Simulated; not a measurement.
# Rh: the cost of one run

Computed with an electronic-structure code (DFT r2SCAN, scalar-relativistic, plane waves, PAW, unless a step's input says otherwise).

## 1. Starting point

Symmetry: R-3m, No. 166, trigonal system. Conventional cell: a = 2.873 Å, b = 2.873 Å, c = 5.565 Å, α = 90.00°, β = 90.00°, γ = 120.00°. Rh (site symmetry -3m) is surrounded by 6 Rh at 2.49 Å.

As a file:

```
CELL_PARAMETERS angstrom
1.43653 0.82938 1.85503
-1.43653 0.82938 1.85503
0.00000 -1.65876 1.85503
ATOMIC_POSITIONS crystal
Rh 0.00000 0.00000 0.00000
```

This is candidate A: alpha-mercury type (R-3m, No. 166).

(A quick probe on a coarse mesh, which set the mesh and smearing, is not shown.)

## 3. A loose first relaxation (candidate A)

input.yaml

```yaml
crystal:
  lattice:
    - [1.4365265516, 0.8293789913, 1.8550285964]
    - [-1.4365265516, 0.8293789913, 1.8550285964]
    - [0.0, -1.6587579825, 1.8550285964]
  atoms:
    - { symbol: Rh, position: [0.0, 0.0, 0.0] }
basis:
  ecutwfc: 500
kpoints:
  mp_grid: { grid: [9, 9, 9] }
hamiltonian:
  xc: r2scan
scf:
  occupations: { method: gaussian, width: 0.1 }
  lower_state_search: "off"
output:
  forces: true
  stress: true
  eigenvalues: true
relax:
  adjacent_minimum: "off"
  f_tol: 0.04
  max_steps: 70
  cell: { stress_tol: 0.4 }
```

**Question.** How long does this run take on 1 thread of an Arm CPU, shared host, and how much memory does it need?

About 22 s, with a peak of 0.37 GiB.
